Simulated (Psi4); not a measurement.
# C2H3F2Si (SMILES [H]/[C]=C\[SiH](F)F), step by step

Aim: a series of 8 runs (UHF/def2-SVP) of C2H3F2Si. 

Program for the calculation: Psi4 1.11.

### 1 Starting point

C2H3F2Si: 8 atoms, total charge 0, spin state doublet. SMILES: `[H]/[C]=C\[SiH](F)F`. The coordinates come from a PBE0-D4/def2-TZVP relaxation. This is one conformer, not always the lowest.

Bond lengths: C1–C2 1.305 Å, C2–Si3 1.846 Å, Si3–F4 1.588 Å, Si3–F5 1.588 Å, C1–H6 1.082 Å, C2–H7 1.091 Å, Si3–H8 1.473 Å. Angles: C1–C2–Si3 118.6°, C2–Si3–F4 110.3°, C2–Si3–F5 110.3°, F4–Si3–F5 106.1°, C1–C2–H7 120.9°, Si3–C2–H7 120.5°, C2–C1–H6 137.0°, C2–Si3–H8 112.0°, F4–Si3–H8 109.0°, F5–Si3–H8 108.9°.

### 2 A single-point energy at UHF/def2-SVP (density fitting) (run 1)

Contents of input.dat:

```
memory 1600 mb

molecule {
  0 2
  C      0.855200     0.475100     1.494400
  C      0.948700     0.119800     0.241900
  Si    -0.602400    -0.240700    -0.691900
  F     -0.572000    -1.723000    -1.260300
  F     -0.719900     0.713400    -1.955600
  H      0.063700     0.635800     2.215100
  H      1.921500     0.036900    -0.245900
  H     -1.802600    -0.074200     0.146400
  units angstrom
  symmetry c1
}

set {
  basis def2-SVP
  reference uhf
}

e_tot, wfn = energy('scf', return_wfn=True)
print_variables()
```

The run is started by

```console
psi4 -n 1 input.dat output.dat
```

output.dat:

```text
[...]
  Running in c1 symmetry.
[...]
  Nuclear repulsion =  221.949665939206966
[...]
  Multiplicity = 2
[...]
  Nalpha       = 24
  Nbeta        = 23
[...]
    Number of basis functions: 89
[...]
   @DF-UHF iter   1:  -564.92026910623781   -1.05042e+00   5.03589e-03 DIIS/ADIIS
[...]
   @DF-UHF iter  13:  -565.03244536977104   -1.75639e-07   9.11996e-07 DIIS
[...]
   @S^2 Observed:                9.303408916E-01
[...]
  @DF-UHF Final Energy:  -565.03244536977104
   => Energetics <=
    Nuclear Repulsion Energy =            221.9496659392069660
    One-Electron Energy =               -1224.5135186373795477
    Two-Electron Energy =                 437.5314073284015421
    Total Energy =                       -565.0324453697710396
  UHF NO Occupations:
  HONO-2 :   22  A 1.9969865
  HONO-1 :   23  A 1.9119593
[...]
 Multipole Moments:
 ------------------------------------------------------------------------------------
     Multipole            Electronic (a.u.)      Nuclear  (a.u.)        Total (a.u.)
 ------------------------------------------------------------------------------------
 L = 1.  Multiply by 2.5417464519 to convert [e a0] to [Debye]
 Dipole X            :         -1.5261599            1.5761214            0.0499615
 Dipole Y            :         -1.4582285            1.6933923            0.2351638
 Dipole Z            :         -4.7760662            5.5876592            0.8115931
 Magnitude           :                                                    0.8464523
[...]
```

Wall time 3.3 s (1 thread of Intel Xeon Platinum 8259CL at 2.50GHz (Skylake/Cascade Lake), shared host); peak memory 0.22 GiB.

### 3 The distorted shape: the energy at UHF/def2-SVP (density fitting) (run 2)

Contents of calc.py:

```python
import psi4

psi4.set_memory('1600 MB')
psi4.set_num_threads(1)
psi4.set_output_file('psi4.out', False)

mol = psi4.geometry("""
0 2
C      0.859759     0.252794     1.409155
C      0.953259    -0.102506     0.156655
Si    -0.597841    -0.463006    -0.777145
F     -0.572000    -1.723000    -1.260300
F     -0.715341     0.491094    -2.040845
H      0.068259     0.413494     2.129855
H      1.926059    -0.185406    -0.331145
H     -1.798041    -0.296506     0.061155
symmetry c1
""")

psi4.set_options({
    'reference': 'uhf',
})

psi4.set_options({'reference': 'uhf', 'stability_analysis': 'follow', 'max_attempts': 5})
psi4.energy('scf/def2-SVP')
psi4.set_options({'stability_analysis': 'none', 'guess': 'read', 'guess_mix': False})

result = psi4.energy('hf/def2-SVP', molecule=mol)
print(f'hf/def2-SVP energy: {result:.10f} Eh')
for k, v in sorted(psi4.core.scalar_variables().items()):
    print(f'{k:45s} {v:18.10f}')
```

The run is started by

```console
python calc.py
```

psi4.out:

```text
[...]
  Running in c1 symmetry.
[...]
  Nuclear repulsion =  232.066241373223590
[...]
  Multiplicity = 2
[...]
  Nalpha       = 24
  Nbeta        = 23
[...]
    Number of basis functions: 89
[...]
   @DF-UHF iter   1:  -564.85161602277935   -6.20661e-01   5.01813e-03 DIIS/ADIIS
[...]
   @DF-UHF iter   1:  -564.96106615094766   -1.53364e-10   7.29526e-08 DIIS
[...]
   @S^2 Observed:                9.288116629E-01
[...]
  @DF-UHF Final Energy:  -564.96106615094766
   => Energetics <=
    Nuclear Repulsion Energy =            232.0662413732235905
    One-Electron Energy =               -1244.3097595808626465
    Two-Electron Energy =                 447.2824520566913407
    Total Energy =                       -564.9610661509476586
  UHF NO Occupations:
  HONO-2 :   22  A 1.9970186
  HONO-1 :   23  A 1.9126589
[...]
 Multipole Moments:
 ------------------------------------------------------------------------------------
     Multipole            Electronic (a.u.)      Nuclear  (a.u.)        Total (a.u.)
 ------------------------------------------------------------------------------------
 L = 1.  Multiply by 2.5417464519 to convert [e a0] to [Debye]
 Dipole X            :         -1.5485171            1.5813046            0.0327875
 Dipole Y            :         -1.6276409            1.4406483           -0.1869926
 Dipole Z            :         -4.9030755            5.4907425            0.5876670
 Magnitude           :                                                    0.6175709
[...]
```

The script printed:

```text
hf/def2-SVP energy: -564.9610661509 Eh
CURRENT ENERGY                                   -564.9610661509
CURRENT REFERENCE ENERGY                         -564.9610661509
DD SOLVATION ENERGY                                 0.0000000000
HF KINETIC ENERGY                                 565.3547169951
HF POTENTIAL ENERGY                             -1130.3157831461
HF TOTAL ENERGY                                  -564.9610661509
HF VIRIAL RATIO                                     1.9993037100
NUCLEAR REPULSION ENERGY                          232.0662413732
ONE-ELECTRON ENERGY                             -1244.3097595809
PCM POLARIZATION ENERGY                             0.0000000000
PE ENERGY                                           0.0000000000
SCF ITERATION ENERGY                             -564.9610661509
SCF ITERATIONS                                      1.0000000000
SCF TOTAL ENERGY                                 -564.9610661509
TWO-ELECTRON ENERGY                               447.2824520567
```

It took 5.4 s on 1 thread of Intel Xeon Platinum 8259CL at 2.50GHz (Skylake/Cascade Lake), shared host; peak memory 0.24 GiB.

Runs 3 to 5 aren't shown in full; the table further down has their settings and results.

### 4 The distorted shape: a single-point energy at UHF/def2-SVP (density fitting) (run 6)

Contents of c2h3f2si.xyz:

```xyz
8
C2H3F2Si
C      0.830880     1.660939     1.949120
C      0.924380     1.305639     0.696620
Si    -0.626720     0.945139    -0.237180
F     -0.572000    -1.723000    -1.260300
F     -0.744220     1.899239    -1.500880
H      0.039380     1.821639     2.669820
H      1.897180     1.222739     0.208820
H     -1.826920     1.111639     0.601120
```

Contents of run.py:

```python
import psi4

psi4.set_memory(1600000000)
psi4.set_num_threads(1)
psi4.core.set_output_file('output.dat', False)

with open('c2h3f2si.xyz') as f:
    atoms = ''.join(f.readlines()[2:])
mol = psi4.geometry('0 2\n' + atoms + 'symmetry c1')

options = {'reference': 'uhf'}
psi4.set_options(options)

psi4.set_options({'reference': 'uhf', 'stability_analysis': 'follow', 'max_attempts': 5})
psi4.energy("scf/def2-SVP")
psi4.set_options({'stability_analysis': 'none', 'guess': 'read', 'guess_mix': False})

e_tot = psi4.energy("scf/def2-SVP", molecule=mol)
print(f'scf/def2-SVP energy: {e_tot:.10f} Eh')
for k, v in sorted(psi4.core.scalar_variables().items()):
    print(f'{k:45s} {v:18.10f}')
```

The run is started by

```console
python run.py
```

output.dat:

```text
[...]
  Running in c1 symmetry.
[...]
  Nuclear repulsion =  192.593807229051436
[...]
  Multiplicity = 2
[...]
  Nalpha       = 24
  Nbeta        = 23
[...]
    Number of basis functions: 89
[...]
   @DF-UHF iter   1:  -564.60924011884799   -1.32875e+00   6.85017e-03 DIIS/ADIIS
[...]
   @DF-UHF iter   1:  -564.84925075203944   -1.14165e-08   7.74193e-07 DIIS
[...]
   @S^2 Observed:                1.785368225E+00
[...]
  @DF-UHF Final Energy:  -564.84925075203944
   => Energetics <=
    Nuclear Repulsion Energy =            192.5938072290514356
    One-Electron Energy =               -1166.0277714486376226
    Two-Electron Energy =                 408.5847134675467487
    Total Energy =                       -564.8492507520394383
  UHF NO Occupations:
  HONO-2 :   22  A 1.9061841
  HONO-1 :   23  A 1.3990517
[...]
 Multipole Moments:
 ------------------------------------------------------------------------------------
     Multipole            Electronic (a.u.)      Nuclear  (a.u.)        Total (a.u.)
 ------------------------------------------------------------------------------------
 L = 1.  Multiply by 2.5417464519 to convert [e a0] to [Debye]
 Dipole X            :         -1.4831069            1.5484715            0.0653646
 Dipole Y            :         -2.9059141            3.0415956            0.1356815
 Dipole Z            :         -5.3436890            6.1046392            0.7609502
 Magnitude           :                                                    0.7757108
[...]
```

The script printed:

```text
scf/def2-SVP energy: -564.8492507520 Eh
CURRENT ENERGY                                   -564.8492507520
CURRENT REFERENCE ENERGY                         -564.8492507520
DD SOLVATION ENERGY                                 0.0000000000
HF KINETIC ENERGY                                 564.3324076441
HF POTENTIAL ENERGY                             -1129.1816583962
HF TOTAL ENERGY                                  -564.8492507520
HF VIRIAL RATIO                                     2.0009158487
NUCLEAR REPULSION ENERGY                          192.5938072291
ONE-ELECTRON ENERGY                             -1166.0277714486
PCM POLARIZATION ENERGY                             0.0000000000
PE ENERGY                                           0.0000000000
SCF ITERATION ENERGY                             -564.8492507520
SCF ITERATIONS                                      1.0000000000
SCF TOTAL ENERGY                                 -564.8492507520
TWO-ELECTRON ENERGY                               408.5847134675
```

It took 8.1 s on 1 thread of Intel Xeon Platinum 8259CL at 2.50GHz (Skylake/Cascade Lake), shared host; peak memory 0.24 GiB.

Run 7 isn't shown in full; the table further down has it.

### 5 The distorted shape: the energy at UHF/def2-SVP (density fitting) (run 8)

Contents of calc.inp:

```
memory 1600 MB

molecule {
  0 2
  C      0.794400     3.439699     2.631200
  C      0.887900     3.084399     1.378700
  Si    -0.663200     2.723899     0.444900
  F     -0.572000    -1.723000    -1.260300
  F     -0.780700     3.677999    -0.818800
  H      0.002900     3.600399     3.351900
  H      1.860700     3.001499     0.890900
  H     -1.863400     2.890399     1.283200
  symmetry c1
}

set {
  basis     def2-SVP
  reference uhf
}

set reference uhf
set stability_analysis follow
set max_attempts 5
energy("scf")
set stability_analysis none
set guess read
set guess_mix false

e, wfn = energy("scf", return_wfn=True)
```

The run is started by

```console
psi4 calc.inp calc.out -n 1
```

calc.out:

```text
[...]
  Running in c1 symmetry.
[...]
  Nuclear repulsion =  174.559182952666958
[...]
  Multiplicity = 2
[...]
  Nalpha       = 24
  Nbeta        = 23
[...]
    Number of basis functions: 89
[...]
   @DF-UHF iter   1:  -564.47169734213719   -1.22339e+00   7.16974e-03 ADIIS/DIIS
[...]
   @DF-UHF iter   1:  -564.84015332908450   -1.97201e-09   2.82387e-07 DIIS
[...]
   @S^2 Observed:                1.949335340E+00
[...]
  @DF-UHF Final Energy:  -564.84015332908450
   => Energetics <=
    Nuclear Repulsion Energy =            174.5591829526669585
    One-Electron Energy =               -1130.1229966934397453
    Two-Electron Energy =                 390.7236604116882290
    Total Energy =                       -564.8401533290845009
  UHF NO Occupations:
  HONO-2 :   22  A 1.9037561
  HONO-1 :   23  A 1.0174084
[...]
 Multipole Moments:
 ------------------------------------------------------------------------------------
     Multipole            Electronic (a.u.)      Nuclear  (a.u.)        Total (a.u.)
 ------------------------------------------------------------------------------------
 L = 1.  Multiply by 2.5417464519 to convert [e a0] to [Debye]
 Dipole X            :         -1.4597025            1.5069967            0.0472942
 Dipole Y            :         -5.3575789            5.0639022           -0.2936767
 Dipole Z            :         -6.3414245            6.8801091            0.5386846
 Magnitude           :                                                    0.6153567
[...]
```

It took 8.4 s on 1 thread of Intel Xeon Platinum 8259CL at 2.50GHz (Skylake/Cascade Lake), shared host; peak memory 0.24 GiB.

### 6 The series

| run | start | partner | energy (Eh) | dipole moment (D) | HOMO energy (eV) | LUMO energy (eV) | wall time |
| --- | --- | --- | --- | --- | --- | --- | --- |
| 1 | – | base | -565.032445 | 2.15 | -10.96 | 2.79 | 3.3 s |
| 2 | stable UHF solution | Si3–F4 1.35 Å | -564.961066 | 1.57 | -10.66 | 3.07 | 5.4 s |
| 3 | stable UHF solution | Si3–F4 1.83 Å | -565.007550 | 3.17 | -11.25 | 2.46 | 5.1 s |
| 4 | stable UHF solution | Si3–F4 2.06 Å | -564.958002 | 4.34 | -11.51 | 2.00 | 5.4 s |
| 5 | stable UHF solution | Si3–F4 2.38 Å | -564.891953 | 5.93 | -11.81 | 1.07 | 6.6 s |
| 6 | stable UHF solution | Si3–F4 2.86 Å | -564.849251 | 1.97 | -9.04 | 1.47 | 8.1 s |
| 7 | stable UHF solution | Si3–F4 3.49 Å | -564.841623 | 1.58 | -8.82 | 1.46 | 8.1 s |
| 8 | stable UHF solution | Si3–F4 4.76 Å | -564.840153 | 1.56 | -8.76 | 1.47 | 8.4 s |

### 7 Outcome

| quantity | value |
| --- | --- |
| distorted shape, run 8: total energy | -564.84015 Eh |
| distorted shape, run 8: dipole moment | 1.56 D |
| distorted shape, run 8: HOMO energy (highest over α and β) | -8.76 eV |
| distorted shape, run 8: LUMO energy (lowest over α and β) | 1.47 eV |
| distorted shape, run 8: ⟨S²⟩ | 1.949 |
| energy change with the Si3–F4 bond stretched from 1.588 to 4.764 Å | 5.233 eV |
| energy change with the Si3–F4 bond shortened from 1.588 to 1.350 Å | 1.942 eV |
| energy change with the Si3–F4 bond stretched from 1.588 to 3.493 Å | 5.193 eV |
| energy change with the Si3–F4 bond stretched from 1.588 to 2.064 Å | 2.026 eV |
| energy change with the Si3–F4 bond stretched from 1.588 to 2.858 Å | 4.985 eV |
| energy change with the Si3–F4 bond stretched from 1.588 to 1.826 Å | 0.677 eV |
| energy change with the Si3–F4 bond stretched from 1.588 to 2.382 Å | 3.823 eV |

What this shows: With the Si3–F4 bond stretched from 1.588 to 4.764 Å the energy rises by 5.23 eV (505 kJ/mol). The first shape isn't relaxed at this level, so the change isn't measured from a minimum. With the Si3–F4 bond shortened from 1.588 to 1.350 Å the energy rises by 1.94 eV (187 kJ/mol). With the Si3–F4 bond stretched from 1.588 to 3.493 Å the energy rises by 5.19 eV (120 kcal/mol). With the Si3–F4 bond stretched from 1.588 to 2.064 Å the energy rises by 2.03 eV (195 kJ/mol). With the Si3–F4 bond stretched from 1.588 to 2.858 Å the energy rises by 4.98 eV (481 kJ/mol). With the Si3–F4 bond stretched from 1.588 to 1.826 Å the energy rises by 0.68 eV (15.6 kcal/mol). The lowest energy is that of run 1; the highest lies 5.233 eV above it. Spin contamination of the reference: run 8 ⟨S²⟩ = 1.95, run 7 ⟨S²⟩ = 1.93, run 6 ⟨S²⟩ = 1.79, run 5 ⟨S²⟩ = 0.94, run 4 ⟨S²⟩ = 0.93, run 3 ⟨S²⟩ = 0.93 (the largest). Where it is this large, the reference is a mixture of spin states, and values that rest on it are in doubt. All runs together took 51 s, the longest 8.4 s.
